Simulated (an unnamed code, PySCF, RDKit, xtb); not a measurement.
# C5H12OS: ranking a sample of isomers

A sample of isomers of C5H12OS is drawn. Aim: find which of them has the lowest free energy at 298.15 K, then its properties. The sample is small against all isomers, and the most stable one of this formula need not be in it.

The funnel: GFN2-xTB relaxations, single points with a density functional, relaxations at B3LYP/def2-SVP, harmonic vibrations (at GFN2-xTB), and a last energy at a higher level. All values are calculated.

## 1. Drawing up candidates

Isomers were taken from a list of plausible structures; this is a sample, not all of them. That gives 14 candidates.

| label | SMILES | spin |
| --- | --- | --- |
| c140 | CS[C@H](C)CCO | singlet |
| c191 | COCC(C)(C)S | singlet |
| c302 | CCCC[S@](C)=O | singlet |
| c437 | CO[C@H](C)CCS | singlet |
| c468 | CC(C)(CO)CS | singlet |
| c570 | COCCCCS | singlet |
| c600 | CCCOCCS | singlet |
| c652 | CC[S@](=O)C(C)C | singlet |
| c678 | CCO[C@H](C)SC | singlet |
| c802 | CC[C@@H](C)[S@](C)=O | singlet |
| c804 | CC[C@@H](C)[S@@](C)=O | singlet |
| c915 | CCS[C@H](C)OC | singlet |
| c916 | CSC[C@H](C)CO | singlet |
| c995 | CCC[S@](=O)CC | singlet |

Candidates are built by distance geometry, with a force field where one applies, in up to four conformers (letters a to d).

## 2. First filter: tight binding

All 56 starts are relaxed the same way. One of them, c302b (taken from a list of plausible isomers, embedded by distance geometry and MMFF94), in full:

Contents of start.xyz:

```xyz
19
c302b
C      1.163971    -0.834437    -2.373322
C      1.538462    -1.275046    -0.968869
C      0.812828    -0.467327     0.116964
C     -0.697918    -0.576036     0.118833
C     -3.078710    -1.925349     0.380122
O     -0.995102    -2.583693     1.910774
S     -1.313485    -2.282573     0.505151
H      1.328137     0.263134    -2.491348
H      0.107955    -1.042074    -2.615851
H      1.799083    -1.334749    -3.107878
H      1.345680    -2.343236    -0.856006
H      2.626112    -1.109948    -0.823508
H      1.159501    -0.846823     1.087427
H      1.082056     0.547443     0.049707
H     -1.130485    -0.296966    -0.790574
H     -1.156157     0.054866     0.856554
H     -3.307894    -1.607740    -0.566766
H     -3.613401    -2.847810     0.625941
H     -3.330362    -1.132353     1.120387
```

Run with:

```console
$ xtb start.xyz --gfn 2 --opt
```

What it wrote, shortened:

```text
* xtb version 6.7.1
[...]
          :  # basis functions                  46          :
[...]
          :  # electrons                        44          :
[...]
          :  Hamiltonian                  GFN2-xTB          :
[...]
          :  net charge                          0          :
          :  unpaired electrons                  0          :
[...]
   *** convergence criteria satisfied after 11 iterations ***
[...]
   *** GEOMETRY OPTIMIZATION CONVERGED AFTER 17 ITERATIONS ***
[...]
   *** convergence criteria satisfied after 3 iterations ***
[...]
         ::                     SUMMARY                     ::
         :::::::::::::::::::::::::::::::::::::::::::::::::::::
         :: total energy             -24.116336399113 Eh    ::
         :: gradient norm              0.000667850779 Eh/a0 ::
         :: HOMO-LUMO gap              5.004448097427 eV    ::
         ::.................................................::
         :: SCC energy               -24.392413012757 Eh    ::
         :: -> isotropic ES            0.041374350081 Eh    ::
         :: -> anisotropic ES          0.003941381316 Eh    ::
         :: -> anisotropic XC          0.011307425224 Eh    ::
         :: -> dispersion             -0.013057964169 Eh    ::
         :: repulsion energy           0.276076613644 Eh    ::
         :: add. restraining           0.000000000000 Eh    ::
         :: total charge               0.000000000000 e     ::
         :::::::::::::::::::::::::::::::::::::::::::::::::::::
[...]
        22        2.0000           -0.3770413             -10.2598 (HOMO)
        23                         -0.1931312              -5.2554 (LUMO)
[...]
          | TOTAL ENERGY              -24.116336399113 Eh   |
          | GRADIENT NORM               0.000667850779 Eh/α |
          | HOMO-LUMO GAP               5.004448097427 eV   |
           -------------------------------------------------
[...]
```

## 3. Distinct minima at GFN2-xTB

56 of the 56 relaxations converged. 56 distinct structures remain, the lowest 22 here:

| label | start | SMILES after | spin | energy (kcal/mol) |
| --- | --- | --- | --- | --- |
| c468b | drawn | CC(C)(CO)CS | singlet | 0.0 |
| c468c | drawn | CC(C)(CO)CS | singlet | 1.2 |
| c191a | drawn | COCC(C)(C)S | singlet | 1.5 |
| c678b | drawn | CCO[C@H](C)SC | singlet | 1.7 |
| c191b | drawn | COCC(C)(C)S | singlet | 1.7 |
| c678a | drawn | CCO[C@H](C)SC | singlet | 1.8 |
| c678d | drawn | CCO[C@H](C)SC | singlet | 2.0 |
| c191c | drawn | COCC(C)(C)S | singlet | 2.1 |
| c468d | drawn | CC(C)(CO)CS | singlet | 2.2 |
| c468a | drawn | CC(C)(CO)CS | singlet | 2.3 |
| c915a | drawn | CCS[C@H](C)OC | singlet | 3.1 |
| c437c | drawn | CO[C@H](C)CCS | singlet | 3.5 |
| c437a | drawn | CO[C@H](C)CCS | singlet | 3.5 |
| c191d | drawn | COCC(C)(C)S | singlet | 3.8 |
| c600a | drawn | CCCOCCS | singlet | 4.4 |
| c140a | drawn | CS[C@H](C)CCO | singlet | 4.4 |
| c600b | drawn | CCCOCCS | singlet | 4.5 |
| c600c | drawn | CCCOCCS | singlet | 4.8 |
| c437d | drawn | CO[C@H](C)CCS | singlet | 4.8 |
| c570b | drawn | COCCCCS | singlet | 4.8 |
| c915d | drawn | CCS[C@H](C)OC | singlet | 4.9 |
| c916c | drawn | CSC[C@H](C)CO | singlet | 5.4 |

## 4. Single points on the low minima

A choice of the minima (the low ones first, few conformers of a pattern, up to a cap) and the lowest that fell apart get a single point at r2SCAN-D4/def2-SVP on the tight-binding geometry, and one at HF/STO-3G for comparison. The lowest singlets are also tried as triplets at the same geometry (label ending in t). Within 30 kcal/mol but not screened, among others: c678d, c191c, c468d, c468a, c191d, c600c, c437d, c437b, c140c, c570c and 30 more. The first, c468b:

Contents of input.yaml:

```yaml
crystal:
  periodic: [false, false, false]
  atoms:
    - {symbol: C, position_ang: [0.944665, -1.793912, 0.038688]}
    - {symbol: C, position_ang: [-0.136039, -1.130801, 0.899775]}
    - {symbol: C, position_ang: [0.138031, -1.413167, 2.377288]}
    - {symbol: C, position_ang: [-1.506987, -1.723796, 0.500518]}
    - {symbol: C, position_ang: [-0.070798, 0.372647, 0.600709]}
    - {symbol: O, position_ang: [-2.556356, -1.417649, 1.375223]}
    - {symbol: S, position_ang: [-1.285820, 1.437870, 1.460224]}
    - {symbol: H, position_ang: [0.752330, -1.626887, -1.019034]}
    - {symbol: H, position_ang: [1.925496, -1.389564, 0.279135]}
    - {symbol: H, position_ang: [0.963054, -2.865829, 0.217734]}
    - {symbol: H, position_ang: [0.259376, -2.482238, 2.531385]}
    - {symbol: H, position_ang: [1.046284, -0.910775, 2.704658]}
    - {symbol: H, position_ang: [-0.696602, -1.085652, 2.993151]}
    - {symbol: H, position_ang: [-1.748179, -1.402900, -0.524911]}
    - {symbol: H, position_ang: [-1.435757, -2.814748, 0.506342]}
    - {symbol: H, position_ang: [-2.656518, -0.454517, 1.406030]}
    - {symbol: H, position_ang: [0.918033, 0.764109, 0.842585]}
    - {symbol: H, position_ang: [-0.266189, 0.553942, -0.457165]}
    - {symbol: H, position_ang: [-0.832839, 1.221918, 2.692881]}
basis:
  gaussian: {orbitals: def2-SVP}
hamiltonian: {xc: r2scan, dispersion: d4}
scf: {lower_state_search: "off"}
```

Run with:

```console
$ dft run input.yaml --threads 4 --pin off --max-ram 7830MiB --events-out events.jsonl --progress --plain --runs-dir runs
```

What it wrote, shortened:

```text
Warning: RAYON_NUM_THREADS=4 ignored (pool sized by the plan → 4); use --threads N
Functional definition: r2SCAN
  name "r2SCAN"
[...]
1834 factors; their error is unknown
[...]
mean field -18249.39454385 eV, -670.6528796025 hartree, gradient 9.8e-6 eV, S^2 0.000000; 0 other end points of the search recorded, 0 dependent functions left out
reference -18249.39455459 eV, -670.6528799971 hartree; 33, 33 occupied and 129, 129 virtual orbitals, 1834 factors
Total energy: -18249.52788225 eV, -670.6577796983 hartree
Checks for a lower state left out: stability, starts, cluster_reference, orbital_swaps, neighbouring_geometries, increment
```

Run time: 2.6 s. Hardware: 4 threads of Arm Neoverse V1, shared host; peak memory 0.23 GiB.

Relative energies in kcal/mol, each column from its lowest structure that stays in one piece:

| label | SMILES | spin | GFN2-xTB | HF/STO-3G | r2SCAN-D4/def2-SVP |
| --- | --- | --- | --- | --- | --- |
| c468b | CC(C)(CO)CS | singlet | 0.0 | 9.8 | 0.0 |
| c140a | CS[C@H](C)CCO | singlet | 4.4 | 7.1 | 3.0 |
| c468c | CC(C)(CO)CS | singlet | 1.2 | 11.9 | 3.7 |
| c916c | CSC[C@H](C)CO | singlet | 5.4 | 7.2 | 5.8 |
| c678a | CCO[C@H](C)SC | singlet | 1.8 | 0.0 | 6.2 |
| c678b | CCO[C@H](C)SC | singlet | 1.7 | 1.0 | 7.1 |
| c191a | COCC(C)(C)S | singlet | 1.5 | 6.9 | 7.2 |
| c191b | COCC(C)(C)S | singlet | 1.7 | 7.4 | 8.8 |
| c915a | CCS[C@H](C)OC | singlet | 3.1 | 2.9 | 8.9 |
| c600b | CCCOCCS | singlet | 4.5 | 5.1 | 9.2 |
| c437a | CO[C@H](C)CCS | singlet | 3.5 | 5.4 | 10.0 |
| c600a | CCCOCCS | singlet | 4.4 | 5.2 | 10.2 |
| c437c | CO[C@H](C)CCS | singlet | 3.5 | 7.1 | 10.5 |
| c570b | COCCCCS | singlet | 4.8 | 7.6 | 10.8 |
| c915d | CCS[C@H](C)OC | singlet | 4.9 | 5.1 | 11.1 |
| c570d | COCCCCS | singlet | 5.4 | 7.8 | 13.4 |
| c468bt | CC(C)(CO)CS | triplet | – | – | 128.4 |
| c140at | CS[C@H](C)CCO | triplet | – | – | 132.3 |

## 5. Third filter: density-functional geometries

6 candidates are relaxed at B3LYP/def2-SVP (chosen among the lowest in one piece, one conformer a pattern). The first, c468b:

Changes to input.yaml since step 4:

```diff
@@ -24,3 +24,4 @@
   gaussian: {orbitals: def2-SVP}
-hamiltonian: {xc: r2scan, dispersion: d4}
-scf: {lower_state_search: "off"}
+hamiltonian: {xc: {name: B3LYP}}
+scf: {lower_state_search: off}
+relax: {f_tol: 0.006}
```

Run with:

```console
$ dft run input.yaml --threads 4 --pin off --max-ram 7830MiB --events-out events.jsonl --progress --plain --runs-dir runs
```

What it wrote, shortened:

```text
Warning: RAYON_NUM_THREADS=4 ignored (pool sized by the plan → 4); use --threads N
[...]
Functional definition: B3LYP
  name "B3LYP"
[...]
1817 factors; integrals over basis functions are off by at most 3.3e-4 eV
[...]
mean field -18255.01060775 eV, -670.8592661443 hartree, gradient 6.9e-6 eV, S^2 0.000000; 0 other end points of the search recorded, 0 dependent functions left out
[...]
Atom 15 at    -2.657361    -0.481259     1.440360 Å, force     0.000155    -0.001986    -0.000320 eV/Å
Atom 16 at     0.931626     0.774796     0.886542 Å, force     0.000225     0.000139     0.000125 eV/Å
Atom 17 at    -0.204613     0.567983    -0.453029 Å, force     0.000050    -0.000118     0.000440 eV/Å
Atom 18 at    -0.937369     1.333222     2.684495 Å, force     0.000217    -0.000444     0.000497 eV/Å
Dipole moment:     0.456120     0.097686    -0.072730 e Å
Checks for a lower state left out: stability, starts, cluster_reference, orbital_swaps, neighbouring_geometries, increment
```

Wall time 26 s (4 threads of Arm Neoverse V1, shared host); peak memory 0.5 GiB.

Energy change by step (eV): 0.0000, -0.0576, -0.0677, -0.0685, -0.0689, -0.0690, -0.0692, -0.0692.

After the run. Some bond lengths: C1–C2 1.541 Å, C2–C3 1.536 Å, C2–C4 1.553 Å, C2–C5 1.548 Å, C4–O6 1.405 Å, C5–S7 1.847 Å, C1–H8 1.103 Å, C1–H9 1.102 Å, C1–H10 1.102 Å, C3–H11 1.102 Å, C3–H12 1.103 Å, C3–H13 1.099 Å, C4–H14 1.112 Å, C4–H15 1.103 Å, O6–H16 0.972 Å, C5–H17 1.101 Å. Some angles: C1–C2–C3 109.8°, C1–C2–C4 107.9°, C1–C2–C5 106.3°, C3–C2–C4 110.0°, C3–C2–C5 111.1°, C4–C2–C5 111.6°, C2–C4–O6 115.3°, C2–C5–S7 118.6°, C2–C1–H8 111.5°, C2–C1–H9 111.3°.

## 6. Ranking at B3LYP/def2-SVP

| label | spin | r2SCAN-D4/def2-SVP (kcal/mol) | B3LYP/def2-SVP, relaxed (kcal/mol) | time |
| --- | --- | --- | --- | --- |
| c468b | singlet | 0.0 | 0.0 | 26 s |
| c140a | singlet | 3.0 | 1.1 | 28 s |
| c678a | singlet | 6.2 | 2.8 | 31 s |
| c916c | singlet | 5.8 | 3.5 | 41 s |
| c191a | singlet | 7.2 | 5.5 | 20 s |
| c915a | singlet | 8.9 | 5.8 | 28 s |

c468b: Some bond lengths: C1–C2 1.541 Å, C2–C3 1.536 Å, C2–C4 1.553 Å, C2–C5 1.548 Å, C4–O6 1.405 Å, C5–S7 1.847 Å, C1–H8 1.103 Å, C1–H9 1.102 Å, C1–H10 1.102 Å, C3–H11 1.102 Å, C3–H12 1.103 Å, C3–H13 1.099 Å, C4–H14 1.112 Å, C4–H15 1.103 Å, O6–H16 0.972 Å, C5–H17 1.101 Å. Some angles: C1–C2–C3 109.8°, C1–C2–C4 107.9°, C1–C2–C5 106.3°, C3–C2–C4 110.0°, C3–C2–C5 111.1°, C4–C2–C5 111.6°, C2–C4–O6 115.3°, C2–C5–S7 118.6°, C2–C1–H8 111.5°, C2–C1–H9 111.3°.

c140a: Some bond lengths: C2–C3 1.530 Å, C2–C4 1.536 Å, C4–C5 1.533 Å, C5–O6 1.409 Å, C1–S7 1.825 Å, C2–S7 1.859 Å, C1–H8 1.099 Å, C1–H9 1.100 Å, C1–H10 1.100 Å, C2–H11 1.104 Å, C3–H12 1.103 Å, C3–H13 1.100 Å, C3–H14 1.102 Å, C4–H15 1.104 Å, C4–H16 1.106 Å, C5–H17 1.103 Å. Some angles: C3–C2–C4 112.4°, C3–C2–S7 111.5°, C4–C2–S7 114.7°, C2–C4–C5 116.6°, C4–C5–O6 114.4°, C1–S7–C2 102.9°, C2–C3–H12 110.4°, C2–C3–H13 111.2°, C2–C3–H14 111.5°, C3–C2–H11 108.6°.

c678a: Some bond lengths: C1–C2 1.517 Å, C3–C4 1.521 Å, C2–O6 1.418 Å, C3–O6 1.398 Å, C3–S7 1.863 Å, C5–S7 1.824 Å, C1–H8 1.101 Å, C1–H9 1.101 Å, C1–H10 1.101 Å, C2–H11 1.106 Å, C2–H12 1.110 Å, C3–H13 1.109 Å, C4–H14 1.100 Å, C4–H15 1.102 Å, C4–H16 1.099 Å, C5–H17 1.100 Å. Some angles: C1–C2–O6 108.8°, C4–C3–O6 107.9°, C4–C3–S7 113.3°, O6–C3–S7 113.2°, C2–O6–C3 116.0°, C3–S7–C5 100.3°, C1–C2–H11 111.2°, C1–C2–H12 110.6°, O6–C2–H11 109.8°, O6–C2–H12 109.5°.

c916c: Some bond lengths: C2–C3 1.540 Å, C3–C4 1.535 Å, C3–C5 1.540 Å, C5–O6 1.413 Å, C1–S7 1.822 Å, C2–S7 1.833 Å, C1–H8 1.099 Å, C1–H9 1.101 Å, C1–H10 1.100 Å, C2–H11 1.102 Å, C2–H12 1.102 Å, C3–H13 1.106 Å, C4–H14 1.102 Å, C4–H15 1.102 Å, C4–H16 1.102 Å, C5–H17 1.106 Å. Some angles: C2–C3–C4 109.2°, C2–C3–C5 112.5°, C4–C3–C5 111.3°, C3–C2–S7 117.5°, C3–C5–O6 113.1°, C1–S7–C2 101.8°, C2–C3–H13 108.5°, C4–C3–H13 108.4°, C5–C3–H13 106.8°, C3–C2–H11 110.3°.

## 7. Harmonic analysis of the finalists

The lowest few in one piece go on as finalists (c915a drops out). In this search the thermal terms come from GFN2-xTB at its own nearest minimum. The first, c468b:

Contents of start.xyz:

```xyz
19
c468b
C      0.938044    -1.793827     0.023006
C     -0.137257    -1.134690     0.909127
C      0.150578    -1.435439     2.387811
C     -1.514796    -1.726659     0.506237
C     -0.064521     0.385565     0.624636
O     -2.569781    -1.447965     1.390728
S     -1.324855     1.492335     1.398002
H      0.727674    -1.641630    -1.048984
H      1.937868    -1.378877     0.229721
H      0.982877    -2.879343     0.205824
H      0.190535    -2.522954     2.559999
H      1.117584    -1.008146     2.701930
H     -0.642882    -1.039096     3.036957
H     -1.746680    -1.400426    -0.531228
H     -1.421487    -2.825540     0.473083
H     -2.657361    -0.481259     1.440360
H      0.931626     0.774796     0.886542
H     -0.204613     0.567983    -0.453029
H     -0.937369     1.333222     2.684495
```

Run with:

```console
$ xtb start.xyz --gfn 2 --ohess tight
```

What it wrote, shortened:

```text
[...]
         ::                     SUMMARY                     ::
         :::::::::::::::::::::::::::::::::::::::::::::::::::::
         :: total energy             -24.134639044885 Eh    ::
         :: gradient norm              0.000152840742 Eh/a0 ::
         :: HOMO-LUMO gap              4.566671318071 eV    ::
         ::.................................................::
         :: SCC energy               -24.394581927535 Eh    ::
         :: -> isotropic ES            0.030407157223 Eh    ::
         :: -> anisotropic ES          0.003307023287 Eh    ::
         :: -> anisotropic XC          0.009310715061 Eh    ::
         :: -> dispersion             -0.014163776370 Eh    ::
         :: repulsion energy           0.259942882650 Eh    ::
         :: add. restraining           0.000000000000 Eh    ::
         :: total charge               0.000000000000 e     ::
         :::::::::::::::::::::::::::::::::::::::::::::::::::::
[...]
          | TOTAL ENERGY              -24.134639044885 Eh   |
          | TOTAL ENTHALPY            -23.963502375380 Eh   |
          | TOTAL FREE ENERGY         -24.007489639658 Eh   |
          | GRADIENT NORM               0.000152844318 Eh/α |
[...]
```

## 8. Thermal terms of the finalists

As xtb prints them, at 298.15 K, with its own treatment of low modes:

| label | SMILES | spin | lowest mode (cm⁻¹) | zero-point (kcal/mol) | G − E (kcal/mol) |
| --- | --- | --- | --- | --- | --- |
| c468b | CC(C)(CO)CS | singlet | 78 | 100.9 | 79.8 |
| c140a | CS[C@H](C)CCO | singlet | 57 | 102.0 | 80.4 |
| c678a | CCO[C@H](C)SC | singlet | 52 | 101.4 | 79.3 |
| c916c | CSC[C@H](C)CO | singlet | 38 | 102.0 | 80.1 |
| c191a | COCC(C)(C)S | singlet | 73 | 100.2 | 78.6 |

## 9. The final energy

Each finalist gets a single point at CCSD(T)/def2-SVP + MP2/def2-TZVPP - MP2/def2-SVP.

c468b, CCSD(T)/def2-SVP:

Contents of input.yaml:

```yaml
crystal:
  periodic: [false, false, false]
  atoms:
    - {symbol: C, position_ang: [0.938044, -1.793827, 0.023006]}
    - {symbol: C, position_ang: [-0.137257, -1.134690, 0.909127]}
    - {symbol: C, position_ang: [0.150578, -1.435439, 2.387811]}
    - {symbol: C, position_ang: [-1.514796, -1.726659, 0.506237]}
    - {symbol: C, position_ang: [-0.064521, 0.385565, 0.624636]}
    - {symbol: O, position_ang: [-2.569781, -1.447965, 1.390728]}
    - {symbol: S, position_ang: [-1.324855, 1.492335, 1.398002]}
    - {symbol: H, position_ang: [0.727674, -1.641630, -1.048984]}
    - {symbol: H, position_ang: [1.937868, -1.378877, 0.229721]}
    - {symbol: H, position_ang: [0.982877, -2.879343, 0.205824]}
    - {symbol: H, position_ang: [0.190535, -2.522954, 2.559999]}
    - {symbol: H, position_ang: [1.117584, -1.008146, 2.701930]}
    - {symbol: H, position_ang: [-0.642882, -1.039096, 3.036957]}
    - {symbol: H, position_ang: [-1.746680, -1.400426, -0.531228]}
    - {symbol: H, position_ang: [-1.421487, -2.825540, 0.473083]}
    - {symbol: H, position_ang: [-2.657361, -0.481259, 1.440360]}
    - {symbol: H, position_ang: [0.931626, 0.774796, 0.886542]}
    - {symbol: H, position_ang: [-0.204613, 0.567983, -0.453029]}
    - {symbol: H, position_ang: [-0.937369, 1.333222, 2.684495]}
basis:
  gaussian: {orbitals: def2-SVP}
correlation: {method: ccsd_t, frozen_orbitals: {O: 1, S: 5, C: 1, H: 0}}
```

Run with:

```console
$ dft run input.yaml --threads 4 --pin off --max-ram 7830MiB --events-out events.jsonl --progress --plain --runs-dir runs
```

What it wrote, shortened:

```text
Warning: RAYON_NUM_THREADS=4 ignored (pool sized by the plan → 4); use --threads N
Functional definition: HF
  name "HF"
[...]
1646 factors; integrals over basis functions are off by at most 1.5e-3 eV
[...]
mean field -18187.71616301 eV, -668.3862409139 hartree, gradient 1.3e-6 eV, S^2 0.000000; 0 other end points of the search recorded, 0 dependent functions left out
11 core orbitals not correlated: weight in the atoms' cores, before any rotation towards them, 1.000 or more for the frozen orbitals, at most 0.000 for the correlated occupied ones
reference -18187.71616301 eV, -668.3862409139 hartree; 22, 22 occupied and 129, 129 virtual orbitals, 1646 factors
second order -28.53034568 eV of doubles, -0.00000000 eV of singles
cycle   1  -29.89519228 eV  change    -1.4e0 eV  update   1.1e-1
[...]
cycle   8  -30.78469269 eV  change    3.0e-5 eV  update   4.3e-5
perturbative correction -0.93540406 eV, -0.0343754650 hartree
Total energy: -18219.43625975 eV, -669.5519329685 hartree
```

Wall time 59 s (4 threads of Arm Neoverse V1, shared host); peak memory 1.8 GiB.

## 10. c468b at MP2/def2-TZVPP

Changes to input.yaml since step 9:

```diff
@@ -23,3 +23,6 @@
 basis:
-  gaussian: {orbitals: def2-SVP}
-correlation: {method: ccsd_t, frozen_orbitals: {O: 1, S: 5, C: 1, H: 0}}
+  gaussian:
+    orbitals: def2-TZVPP
+correlation:
+  method: mp2
+  frozen_orbitals: {O: 1, S: 5, C: 1, H: 0}
```

Run with:

```console
$ dft run input.yaml --threads 4 --pin off --max-ram 7830MiB --events-out events.jsonl --progress --plain --runs-dir runs
```

What it wrote, shortened:

```text
Warning: RAYON_NUM_THREADS=4 ignored (pool sized by the plan → 4); use --threads N
Functional definition: HF
  name "HF"
[...]
2315 factors; integrals over basis functions are off by at most 1.2e-3 eV
[...]
mean field -18199.72571970 eV, -668.8275839819 hartree, gradient 3.6e-6 eV, S^2 0.000000; 0 other end points of the search recorded, 0 dependent functions left out
11 core orbitals not correlated: weight in the atoms' cores, before any rotation towards them, 1.000 or more for the frozen orbitals, at most 0.000 for the correlated occupied ones
reference -18199.72571970 eV, -668.8275839819 hartree; 22, 22 occupied and 363, 363 virtual orbitals, 2315 factors
second order -35.55385867 eV of doubles, -0.00000000 eV of singles
Total energy: -18235.27957837 eV, -670.1341641886 hartree
```

Wall time 14 s (4 threads of Arm Neoverse V1, shared host); peak memory 1.8 GiB.

(Part 1 of 2 ends here.)
